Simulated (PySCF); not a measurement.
# Pb⁻ (quartet) with other numerical set-ups, part 2 of 3

PySCF 2.14.0; each run moves one setting of the base script, with the edits that it forces. The steps go on from the part before.

### Step 4. Sapporo-dkh3-dzp-2012

Run 2 changes basis set: jorge-dzp-dkh → sapporo-dkh3-dzp-2012.

input.py reads:

```python
from pyscf import gto, dft

mol = gto.M(
    atom='Pb 0 0 0',
    basis='sapporo-dkh3-dzp-2012',
    charge=-1,
    spin=3,
    verbose=4,
)
mf = dft.UKS(mol, xc='o3lyp')
mf = mf.sfx2c1e()
mf.kernel()
mf.analyze()
print('orbital energies (hartree):', [e[max(0, n-3):n+3].round(4) for e, n in zip(mf.mo_energy, mol.nelec)])
```

Started as:

```
$ OMP_NUM_THREADS=1 python input.py
```

What it wrote:

```text
[... 13 set-up lines left out, the same as in an earlier log ...]
number of shells = 23
number of NR pGTOs = 221
number of NR cGTOs = 73
basis = sapporo-dkh3-dzp-2012
[... 37 set-up lines left out, the same as in an earlier log ...]
init E= -20893.2475898788
[... the frontier-level lines of each cycle are left out ...]

cycle= 1 E= -20893.3854227316  delta_E= -0.138  |g|= 0.157  |ddm|= 1.34
cycle= 2 E= -20893.3887119485  delta_E= -0.00329  |g|= 0.24  |ddm|= 0.986
cycle= 3 E= -20893.406998263  delta_E= -0.0183  |g|= 0.029  |ddm|= 0.296
cycle= 4 E= -20893.4076233838  delta_E= -0.000625  |g|= 0.00271  |ddm|= 0.0932
cycle= 5 E= -20893.407625032  delta_E= -1.65e-06  |g|= 0.000767  |ddm|= 0.00711
cycle= 6 E= -20893.4076255287  delta_E= -4.97e-07  |g|= 6.45e-05  |ddm|= 0.00246
cycle= 7 E= -20893.4076255318  delta_E= -3.06e-09  |g|= 1.87e-06  |ddm|= 0.000195
cycle= 8 E= -20893.4076255318  delta_E= 3.64e-12  |g|= 1.15e-07  |ddm|= 5.96e-06
Extra cycle  E= -20893.4076255318  delta_E= -1.46e-11  |g|= 1.24e-07  |ddm|= 5.89e-07
converged SCF energy = -20893.4076255318  <S^2> = 3.7520154  2S+1 = 4.0010076
**** SCF Summaries ****
Total Energy =                      -20893.407625531792291
Nuclear Repulsion Energy =               0.000000000000000
One-electron Energy =               -28596.170948028840940
Two-electron Energy =                 7702.763322497049558
Two-electron Coulomb Energy =         8103.971530576812256
DFT Exchange-Correlation Energy =     -401.208208079762983
**** MO energy ****
                             alpha | beta                alpha | beta
MO #1   energy= -3228.01236476639  | -3228.01149077074  occ= 1 | 1
MO #2   energy= -578.163895813744  | -578.163705302607  occ= 1 | 1
MO #3   energy= -498.527631013349  | -498.527010210088  occ= 1 | 1
MO #4   energy= -498.527631013344  | -498.527010210082  occ= 1 | 1
MO #5   energy= -498.527631013335  | -498.527010210073  occ= 1 | 1
MO #6   energy= -139.048920815789  | -139.048397182692  occ= 1 | 1
MO #7   energy= -116.043821340954  | -116.043136555959  occ= 1 | 1
MO #8   energy= -116.043821340943  | -116.043136555948  occ= 1 | 1
MO #9   energy= -116.043821340934  | -116.043136555939  occ= 1 | 1
MO #10  energy= -91.4398463730684  | -91.4394181998216  occ= 1 | 1
MO #11  energy= -91.4398463730603  | -91.4394181998136  occ= 1 | 1
MO #12  energy= -91.4398463730562  | -91.4394181998096  occ= 1 | 1
MO #13  energy= -91.4398463730447  | -91.439418199798   occ= 1 | 1
MO #14  energy= -91.4398463730375  | -91.4394181997907  occ= 1 | 1
MO #15  energy= -31.4789335393401  | -31.478094095204   occ= 1 | 1
MO #16  energy= -23.8733305309216  | -23.8723357473516  occ= 1 | 1
MO #17  energy= -23.8733305309014  | -23.8723357473317  occ= 1 | 1
MO #18  energy= -23.873330530889   | -23.8723357473193  occ= 1 | 1
MO #19  energy= -14.7524705758356  | -14.7515976316296  occ= 1 | 1
MO #20  energy= -14.7524705758167  | -14.751597631611   occ= 1 | 1
MO #21  energy= -14.7524705758153  | -14.7515976316096  occ= 1 | 1
MO #22  energy= -14.7524705758073  | -14.7515976316015  occ= 1 | 1
MO #23  energy= -14.7524705757762  | -14.7515976315704  occ= 1 | 1
MO #24  energy= -5.15587975861204  | -5.1540201650181   occ= 1 | 1
MO #25  energy= -4.80886452225544  | -4.80789300079935  occ= 1 | 1
MO #26  energy= -4.80886452224084  | -4.80789300078481  occ= 1 | 1
MO #27  energy= -4.80886452223763  | -4.80789300078165  occ= 1 | 1
MO #28  energy= -4.80886452223343  | -4.80789300077725  occ= 1 | 1
MO #29  energy= -4.80886452222869  | -4.8078930007726   occ= 1 | 1
MO #30  energy= -4.80886452222147  | -4.80789300076528  occ= 1 | 1
MO #31  energy= -4.80886452218861  | -4.80789300073233  occ= 1 | 1
MO #32  energy= -3.02336269522219  | -3.0224182364008   occ= 1 | 1
MO #33  energy= -3.0233626951872   | -3.02241823636643  occ= 1 | 1
MO #34  energy= -3.023362695168    | -3.0224182363469   occ= 1 | 1
MO #35  energy= -0.58309045319138  | -0.576909031162724 occ= 1 | 1
MO #36  energy= -0.58309045314083  | -0.576909031112171 occ= 1 | 1
MO #37  energy= -0.583090453127149 | -0.576909031098865 occ= 1 | 1
MO #38  energy= -0.583090453119235 | -0.576909031090444 occ= 1 | 1
MO #39  energy= -0.583090453097946 | -0.576909031068694 occ= 1 | 1
MO #40  energy= -0.249264106759693 | -0.191976680342275 occ= 1 | 1
MO #41  energy= 0.0449804242363962 | 0.110673590253373  occ= 1 | 0
MO #42  energy= 0.0449804242523361 | 0.110673590272323  occ= 1 | 0
MO #43  energy= 0.0449804243092211 | 0.110673590353752  occ= 1 | 0
MO #44  energy= 0.263816854612352  | 0.289452839330011  occ= 0 | 0
MO #45  energy= 0.263816854642389  | 0.289452839359935  occ= 0 | 0
MO #46  energy= 0.26381685470662   | 0.289452839403115  occ= 0 | 0
MO #47  energy= 0.339185009217305  | 0.367009145626442  occ= 0 | 0
MO #48  energy= 0.440538623814828  | 0.498906100486784  occ= 0 | 0
MO #49  energy= 0.440538623828614  | 0.498906100498811  occ= 0 | 0
MO #50  energy= 0.440538623832114  | 0.498906100501644  occ= 0 | 0
MO #51  energy= 0.440538623842205  | 0.49890610051508   occ= 0 | 0
MO #52  energy= 0.440538623856906  | 0.498906100530349  occ= 0 | 0
MO #53  energy= 1.54213657560072   | 1.56498041273506   occ= 0 | 0
MO #54  energy= 1.54213657565003   | 1.56498041278025   occ= 0 | 0
MO #55  energy= 1.54213657569802   | 1.56498041282938   occ= 0 | 0
MO #56  energy= 1.96410937745239   | 1.99224091517189   occ= 0 | 0
MO #57  energy= 1.96410937746588   | 1.99224091518797   occ= 0 | 0
MO #58  energy= 1.96410937746911   | 1.99224091519047   occ= 0 | 0
MO #59  energy= 1.96410937747184   | 1.99224091519715   occ= 0 | 0
MO #60  energy= 1.96410937751048   | 1.99224091523569   occ= 0 | 0
MO #61  energy= 2.08172493715249   | 2.0839518905485    occ= 0 | 0
MO #62  energy= 2.08172493721153   | 2.08395189060777   occ= 0 | 0
MO #63  energy= 2.0817249372279    | 2.0839518906234    occ= 0 | 0
MO #64  energy= 2.0817249372336    | 2.08395189062978   occ= 0 | 0
MO #65  energy= 2.08172493724287   | 2.08395189063928   occ= 0 | 0
MO #66  energy= 2.08172493724607   | 2.083951890642     occ= 0 | 0
MO #67  energy= 2.08172493729047   | 2.08395189068626   occ= 0 | 0
MO #68  energy= 2.84243547677537   | 2.85984705696308   occ= 0 | 0
MO #69  energy= 8.66886612428205   | 8.67457748277009   occ= 0 | 0
MO #70  energy= 8.66886612434309   | 8.67457748283062   occ= 0 | 0
MO #71  energy= 8.66886612434534   | 8.67457748283195   occ= 0 | 0
MO #72  energy= 8.66886612435388   | 8.67457748284172   occ= 0 | 0
MO #73  energy= 8.66886612436126   | 8.67457748284867   occ= 0 | 0

To work with the spin densities directly, `use mulliken_meta_spin()` only printing them here.

 ** Mulliken spin pop alpha/beta on meta-lowdin orthogonal AOs **
 ** Mulliken Spin Density (per AO)  **
spin_pop of  0 Pb 1s       -0.00000
spin_pop of  0 Pb 2s       -0.00000
spin_pop of  0 Pb 3s       -0.00000
spin_pop of  0 Pb 4s       -0.00000
spin_pop of  0 Pb 5s       -0.00002
spin_pop of  0 Pb 6s        0.00070
spin_pop of  0 Pb 7s       -0.00070
spin_pop of  0 Pb 8s        0.00002
spin_pop of  0 Pb 2px       0.00000
spin_pop of  0 Pb 2py       0.00000
spin_pop of  0 Pb 2pz       0.00000
spin_pop of  0 Pb 3px       0.00000
spin_pop of  0 Pb 3py       0.00000
spin_pop of  0 Pb 3pz       0.00000
spin_pop of  0 Pb 4px       0.00000
spin_pop of  0 Pb 4py       0.00000
spin_pop of  0 Pb 4pz       0.00000
spin_pop of  0 Pb 5px       0.00004
spin_pop of  0 Pb 5py       0.00004
spin_pop of  0 Pb 5pz       0.00004
spin_pop of  0 Pb 6px       0.98615
spin_pop of  0 Pb 6py       0.98615
spin_pop of  0 Pb 6pz       0.98615
spin_pop of  0 Pb 7px       0.01166
spin_pop of  0 Pb 7py       0.01166
spin_pop of  0 Pb 7pz       0.01166
spin_pop of  0 Pb 8px       0.00214
spin_pop of  0 Pb 8py       0.00214
spin_pop of  0 Pb 8pz       0.00214
spin_pop of  0 Pb 3dxy     -0.00000
spin_pop of  0 Pb 3dyz     -0.00000
spin_pop of  0 Pb 3dz^2    -0.00000
spin_pop of  0 Pb 3dxz     -0.00000
spin_pop of  0 Pb 3dx2-y2   -0.00000
spin_pop of  0 Pb 4dxy     -0.00000
spin_pop of  0 Pb 4dyz     -0.00000
spin_pop of  0 Pb 4dz^2    -0.00000
spin_pop of  0 Pb 4dxz     -0.00000
spin_pop of  0 Pb 4dx2-y2   -0.00000
spin_pop of  0 Pb 5dxy     -0.00039
spin_pop of  0 Pb 5dyz     -0.00039
spin_pop of  0 Pb 5dz^2    -0.00039
spin_pop of  0 Pb 5dxz     -0.00039
spin_pop of  0 Pb 5dx2-y2   -0.00039
spin_pop of  0 Pb 6dxy      0.00035
spin_pop of  0 Pb 6dyz      0.00035
spin_pop of  0 Pb 6dz^2     0.00035
spin_pop of  0 Pb 6dxz      0.00035
spin_pop of  0 Pb 6dx2-y2    0.00035
spin_pop of  0 Pb 7dxy      0.00002
spin_pop of  0 Pb 7dyz      0.00002
spin_pop of  0 Pb 7dz^2     0.00002
spin_pop of  0 Pb 7dxz      0.00002
spin_pop of  0 Pb 7dx2-y2    0.00002
spin_pop of  0 Pb 8dxy      0.00002
spin_pop of  0 Pb 8dyz      0.00002
spin_pop of  0 Pb 8dz^2     0.00002
spin_pop of  0 Pb 8dxz      0.00002
spin_pop of  0 Pb 8dx2-y2    0.00002
spin_pop of  0 Pb 4f-3      0.00000
spin_pop of  0 Pb 4f-2      0.00000
spin_pop of  0 Pb 4f-1      0.00000
spin_pop of  0 Pb 4f+0      0.00000
spin_pop of  0 Pb 4f+1      0.00000
spin_pop of  0 Pb 4f+2      0.00000
spin_pop of  0 Pb 4f+3      0.00000
spin_pop of  0 Pb 5f-3     -0.00000
spin_pop of  0 Pb 5f-2     -0.00000
spin_pop of  0 Pb 5f-1     -0.00000
spin_pop of  0 Pb 5f+0     -0.00000
spin_pop of  0 Pb 5f+1     -0.00000
spin_pop of  0 Pb 5f+2     -0.00000
spin_pop of  0 Pb 5f+3     -0.00000
 ** Mulliken Spin Density (per atom)  **
spin density of  0 Pb =      3.00000
 ** Mulliken pop alpha/beta on meta-lowdin orthogonal AOs **
 ** Mulliken pop       alpha | beta **
pop of  0 Pb 1s        1.00000 | 1.00000
pop of  0 Pb 2s        1.00000 | 1.00000
pop of  0 Pb 3s        1.00000 | 1.00000
pop of  0 Pb 4s        1.00000 | 1.00000
pop of  0 Pb 5s        0.99979 | 0.99981
pop of  0 Pb 6s        0.99988 | 0.99918
pop of  0 Pb 7s        0.00012 | 0.00082
pop of  0 Pb 8s        0.00021 | 0.00019
pop of  0 Pb 2px       1.00000 | 1.00000
pop of  0 Pb 2py       1.00000 | 1.00000
pop of  0 Pb 2pz       1.00000 | 1.00000
pop of  0 Pb 3px       1.00000 | 1.00000
pop of  0 Pb 3py       1.00000 | 1.00000
pop of  0 Pb 3pz       1.00000 | 1.00000
pop of  0 Pb 4px       1.00000 | 1.00000
pop of  0 Pb 4py       1.00000 | 1.00000
pop of  0 Pb 4pz       1.00000 | 1.00000
pop of  0 Pb 5px       0.99990 | 0.99986
pop of  0 Pb 5py       0.99990 | 0.99986
pop of  0 Pb 5pz       0.99990 | 0.99986
pop of  0 Pb 6px       0.98621 | 0.00005
pop of  0 Pb 6py       0.98621 | 0.00005
pop of  0 Pb 6pz       0.98621 | 0.00005
pop of  0 Pb 7px       0.01172 | 0.00006
pop of  0 Pb 7py       0.01172 | 0.00006
pop of  0 Pb 7pz       0.01172 | 0.00006
pop of  0 Pb 8px       0.00218 | 0.00003
pop of  0 Pb 8py       0.00218 | 0.00003
pop of  0 Pb 8pz       0.00218 | 0.00003
pop of  0 Pb 3dxy      1.00000 | 1.00000
pop of  0 Pb 3dyz      1.00000 | 1.00000
pop of  0 Pb 3dz^2     1.00000 | 1.00000
pop of  0 Pb 3dxz      1.00000 | 1.00000
pop of  0 Pb 3dx2-y2    1.00000 | 1.00000
pop of  0 Pb 4dxy      1.00000 | 1.00000
pop of  0 Pb 4dyz      1.00000 | 1.00000
pop of  0 Pb 4dz^2     1.00000 | 1.00000
pop of  0 Pb 4dxz      1.00000 | 1.00000
pop of  0 Pb 4dx2-y2    1.00000 | 1.00000
pop of  0 Pb 5dxy      0.99958 | 0.99998
pop of  0 Pb 5dyz      0.99958 | 0.99998
pop of  0 Pb 5dz^2     0.99958 | 0.99998
pop of  0 Pb 5dxz      0.99958 | 0.99998
pop of  0 Pb 5dx2-y2    0.99958 | 0.99998
pop of  0 Pb 6dxy      0.00037 | 0.00001
pop of  0 Pb 6dyz      0.00037 | 0.00001
pop of  0 Pb 6dz^2     0.00037 | 0.00001
pop of  0 Pb 6dxz      0.00037 | 0.00001
pop of  0 Pb 6dx2-y2    0.00037 | 0.00001
pop of  0 Pb 7dxy      0.00002 | 0.00000
pop of  0 Pb 7dyz      0.00002 | 0.00000
pop of  0 Pb 7dz^2     0.00002 | 0.00000
pop of  0 Pb 7dxz      0.00002 | 0.00000
pop of  0 Pb 7dx2-y2    0.00002 | 0.00000
pop of  0 Pb 8dxy      0.00003 | 0.00001
pop of  0 Pb 8dyz      0.00003 | 0.00001
pop of  0 Pb 8dz^2     0.00003 | 0.00001
pop of  0 Pb 8dxz      0.00003 | 0.00001
pop of  0 Pb 8dx2-y2    0.00003 | 0.00001
pop of  0 Pb 4f-3      0.99999 | 0.99999
pop of  0 Pb 4f-2      0.99999 | 0.99999
pop of  0 Pb 4f-1      0.99999 | 0.99999
pop of  0 Pb 4f+0      0.99999 | 0.99999
pop of  0 Pb 4f+1      0.99999 | 0.99999
pop of  0 Pb 4f+2      0.99999 | 0.99999
pop of  0 Pb 4f+3      0.99999 | 0.99999
pop of  0 Pb 5f-3      0.00001 | 0.00001
pop of  0 Pb 5f-2      0.00001 | 0.00001
pop of  0 Pb 5f-1      0.00001 | 0.00001
pop of  0 Pb 5f+0      0.00001 | 0.00001
pop of  0 Pb 5f+1      0.00001 | 0.00001
pop of  0 Pb 5f+2      0.00001 | 0.00001
pop of  0 Pb 5f+3      0.00001 | 0.00001
In total            43.00000 | 40.00000
 ** Mulliken atomic charges   ( Nelec_alpha | Nelec_beta ) **
charge of  0Pb =     -1.00000  (    43.00000     40.00000 )
Dipole moment(X, Y, Z, Debye): -0.00000, -0.00000, -0.00000
orbital energies (hartree): [array([0.045 , 0.045 , 0.045 , 0.2638, 0.2638, 0.2638]), array([-0.5769, -0.5769, -0.192 ,  0.1107,  0.1107,  0.1107])]
```

It took 6.6 s on 1 thread of Intel Xeon Platinum 8488C, shared host.

Outcome: E(SCF) = -20893.407626 Eh, 8 cycles, ⟨S²⟩ = 3.752.

(Part 2 of 3 ends here.)
